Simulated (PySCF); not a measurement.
**BH2I (SMILES [H]B([H])I): FCI/STO-6G (functionals (wB97X, PBE, TPSS), moving atoms (1, 2, 3))**

Aim: an energy scan of BH2I. Input form: a Python script.

The calculation is run with PySCF 2.14.0.

## Step 1: The system as given

The species is BH2I (4 atoms), meant as a singlet with charge 0. SMILES: `[H]B([H])I`. The coordinates come from a GFN2-xTB relaxation.

Bond lengths: B1–I4 2.077 Å, B1–H2 1.166 Å, B1–H3 1.166 Å. Angles: H2–B1–I4 119.3°, H3–B1–I4 119.3°, H2–B1–H3 121.4°.

## Step 2: The energy along one coordinate at FCI/STO-6G (functionals (wB97X, PBE, TPSS), moving atoms (1, 2, 3))

Input file pes_scan.py:

```python
import numpy as np
from pyscf import cc, dft, gto, mcscf, mp, scf

symbols = ["B", "H", "H", "I"]
xyz = np.array([
    [0.120270, 0.200400, 0.009210],
    [1.285620, 0.164580, 0.040540],
    [-0.456840, 1.213900, 0.007680],
    [-0.949040, -1.578880, -0.057440],
])
i, j, moving = 3, 0, [0, 1, 2]
u = (xyz[j] - xyz[i]) / np.linalg.norm(xyz[j] - xyz[i])
r0 = np.linalg.norm(xyz[j] - xyz[i])
functionals = {"wB97X": "wb97x", "PBE": "pbe", "TPSS": "tpss"}

def stable(mf, dm=None):
    for _ in range(4):
        mf.kernel(dm)
        if not mf.converged:
            mf = mf.newton().run(mf.mo_coeff, mf.mo_occ).undo_soscf()
        mo, _, ok, _ = mf.stability(return_status=True)
        if ok:
            break
        dm = mf.make_rdm1(mo, mf.mo_occ)
    return mf

def value(obj):
    return obj.e_tot if obj.converged else float("nan")

def exact(mf):
    ci = mcscf.CASCI(mf, 15, (11, 11))
    ci.fix_spin_(ss=0)
    ci.fcisolver.max_cycle = 200
    return ci.kernel()[0], 0.0

cols = ["RHF", "UHF", "MP2", "CCSD", "CCSD(T)", "UMP2", "UCCSD", "UCCSD(T)", "wB97X", "PBE", "TPSS", "FCI"]
rows, s2, dw = [], [], []
dm_r = None
distances = [1.5577, 1.6616, 1.7654, 1.8693, 2.0769, 2.1808, 2.4923, 4.1539]
for r in distances:
    x = xyz.copy()
    x[moving] += (r - r0) * u
    mol = gto.M(atom=list(zip(symbols, x)), basis="sto-6g", charge=0, spin=0, verbose=0)
    rhf = scf.RHF(mol).set(conv_tol=1e-10, max_cycle=200)
    rhf.kernel(dm_r)
    if not rhf.converged:
        rhf = rhf.newton().run(rhf.mo_coeff, rhf.mo_occ)
    dm_r = rhf.make_rdm1()
    uhf = stable(scf.UHF(mol).set(conv_tol=1e-9, max_cycle=200))
    e = [value(rhf), value(uhf)]
    for ref in (rhf, uhf):
        c = cc.CCSD(ref, frozen=19).set(max_cycle=120).run()
        e += [mp.MP2(ref, frozen=19).run().e_tot, value(c), c.e_tot + c.ccsd_t() if c.converged else float("nan")]
    for xc in functionals.values():
        e.append(value(stable(dft.UKS(mol, xc=xc).set(conv_tol=1e-8, max_cycle=80), uhf.make_rdm1())))
    e_ref, w = exact(rhf)
    rows.append(e + [e_ref])
    s2.append(uhf.spin_square()[0])
    dw.append(w)
    print(f"r = {r:.4f} A  " + "  ".join(f"{k} {v:.6f}" for k, v in zip(cols, rows[-1])) + f"  <S^2>(UHF) {s2[-1]:.3f}", flush=True)
rows = np.array(rows)
print("\nenergies relative to r = 2.0769 A, kJ/mol")
print("r/A    " + "".join(f"{k:>10s}" for k in cols))
for r, row in zip(distances, rows):
    print(f"{r:<7.3f}" + "".join(f"{v:10.2f}" for v in (row - rows[4]) * 2625.49964))
print("\nnon-parallelity error against FCI, kJ/mol")
for k, d in zip(cols[:-1], (rows[:, :-1] - rows[:, -1:]).T * 2625.49964):
    print(f"{k:>10s} {np.nanmax(d) - np.nanmin(d):10.3f}")
```

Command:

```sh
python pes_scan.py
```

The program printed:

```text
r = 1.5577 A  RHF -6911.191514  UHF -6911.191514  MP2 -6911.243657  CCSD -6911.258698  CCSD(T) -6911.259606  UMP2 -6911.243657  UCCSD -6911.258698  UCCSD(T) -6911.259606  wB97X -6913.897771  PBE -6913.066004  TPSS -6913.498039  FCI -6911.259778  <S^2>(UHF) 0.000
r = 1.6616 A  RHF -6911.291679  UHF -6911.291679  MP2 -6911.341833  CCSD -6911.356686  CCSD(T) -6911.357734  UMP2 -6911.341833  UCCSD -6911.356686  UCCSD(T) -6911.357734  wB97X -6913.991096  PBE -6913.158529  TPSS -6913.591517  FCI -6911.357915  <S^2>(UHF) 0.000
r = 1.7654 A  RHF -6911.355553  UHF -6911.355553  MP2 -6911.403906  CCSD -6911.418697  CCSD(T) -6911.419872  UMP2 -6911.403906  UCCSD -6911.418697  UCCSD(T) -6911.419872  wB97X -6914.049625  PBE -6913.216535  TPSS -6913.650328  FCI -6911.420069  <S^2>(UHF) 0.000
r = 1.8693 A  RHF -6911.393572  UHF -6911.393572  MP2 -6911.440391  CCSD -6911.455249  CCSD(T) -6911.456525  UMP2 -6911.440391  UCCSD -6911.455249  UCCSD(T) -6911.456525  wB97X -6914.083524  PBE -6913.250187  TPSS -6913.684636  FCI -6911.456747  <S^2>(UHF) 0.000
r = 2.0769 A  RHF -6911.419401  UHF -6911.419401  MP2 -6911.464181  CCSD -6911.479546  CCSD(T) -6911.480936  UMP2 -6911.464181  UCCSD -6911.479546  UCCSD(T) -6911.480936  wB97X -6914.104045  PBE -6913.271053  TPSS -6913.706431  FCI -6911.481249  <S^2>(UHF) 0.000
r = 2.1808 A  RHF -6911.416458  UHF -6911.416458  MP2 -6911.460802  CCSD -6911.476615  CCSD(T) -6911.478023  UMP2 -6911.460802  UCCSD -6911.476615  UCCSD(T) -6911.478023  wB97X -6914.099707  PBE -6913.267276  TPSS -6913.702953  FCI -6911.478409  <S^2>(UHF) 0.000
r = 2.4923 A  RHF -6911.376046  UHF -6911.376046  MP2 -6911.421651  CCSD -6911.439905  CCSD(T) -6911.441311  UMP2 -6911.421651  UCCSD -6911.439905  UCCSD(T) -6911.441311  wB97X -6914.058503  PBE -6913.230119  TPSS -6913.666363  FCI -6911.441998  <S^2>(UHF) 0.000
r = 4.1539 A  RHF -6911.134889  UHF -6911.273663  MP2 -6911.241729  CCSD -6911.307353  CCSD(T) -6911.316644  UMP2 -6911.297337  UCCSD -6911.309955  UCCSD(T) -6911.310198  wB97X -6913.910140  PBE -6913.074831  TPSS -6913.518313  FCI -6911.311026  <S^2>(UHF) 0.997

energies relative to r = 2.0769 A, kJ/mol
r/A           RHF       UHF       MP2      CCSD   CCSD(T)      UMP2     UCCSD  UCCSD(T)     wB97X       PBE      TPSS       FCI
1.558      598.32    598.32    578.99    579.83    581.10    578.99    579.84    581.10    541.57    538.36    547.13    581.47
1.662      335.34    335.34    321.22    322.57    323.47    321.22    322.57    323.47    296.55    295.43    301.71    323.81
1.765      167.63    167.63    158.25    159.76    160.32    158.25    159.76    160.32    142.88    143.14    147.30    160.63
1.869       67.81     67.81     62.46     63.79     64.09     62.46     63.79     64.09     53.88     54.78     57.22     64.33
2.077        0.00      0.00      0.00      0.00      0.00      0.00      0.00      0.00      0.00      0.00      0.00      0.00
2.181        7.73      7.73      8.87      7.70      7.65      8.87      7.70      7.65     11.39      9.92      9.13      7.46
2.492      113.83    113.83    111.66    104.08    104.03    111.66    104.08    104.03    119.57    107.47    105.20    103.05
4.154      746.99    382.64    584.05    452.09    431.35    438.05    445.26    448.27    509.10    515.18    493.90    446.92

non-parallelity error against FCI, kJ/mol
       RHF    300.067
       UHF     81.131
       MP2    139.715
      CCSD      6.808
   CCSD(T)     16.553
      UMP2     17.481
     UCCSD      2.684
  UCCSD(T)      1.722
     wB97X    102.076
       PBE    111.376
      TPSS     81.322
```

It took 34 min on 1 thread of Intel Xeon at 2.50GHz (Skylake/Cascade Lake), shared host; peak memory 0.54 GiB.

Energies in eV from each method's first point:

```csv
distance (Å),RHF,UHF,MP2,CCSD,CCSD(T),UMP2,UCCSD,UCCSD(T),wB97X,PBE,TPSS,FCI
1.558,0.00,0.00,0.00,0.00,0.00,0.00,0.00,0.00,0.00,0.00,0.00,0.00
1.662,-2.73,-2.73,-2.67,-2.67,-2.67,-2.67,-2.67,-2.67,-2.54,-2.52,-2.54,-2.67
1.765,-4.46,-4.46,-4.36,-4.35,-4.36,-4.36,-4.35,-4.36,-4.13,-4.10,-4.14,-4.36
1.869,-5.50,-5.50,-5.35,-5.35,-5.36,-5.35,-5.35,-5.36,-5.05,-5.01,-5.08,-5.36
2.077,-6.20,-6.20,-6.00,-6.01,-6.02,-6.00,-6.01,-6.02,-5.61,-5.58,-5.67,-6.03
2.181,-6.12,-6.12,-5.91,-5.93,-5.94,-5.91,-5.93,-5.94,-5.49,-5.48,-5.58,-5.95
2.492,-5.02,-5.02,-4.84,-4.93,-4.94,-4.84,-4.93,-4.94,-4.37,-4.47,-4.58,-4.96
4.154,1.54,-2.24,0.05,-1.32,-1.55,-1.46,-1.39,-1.38,-0.34,-0.24,-0.55,-1.39
```
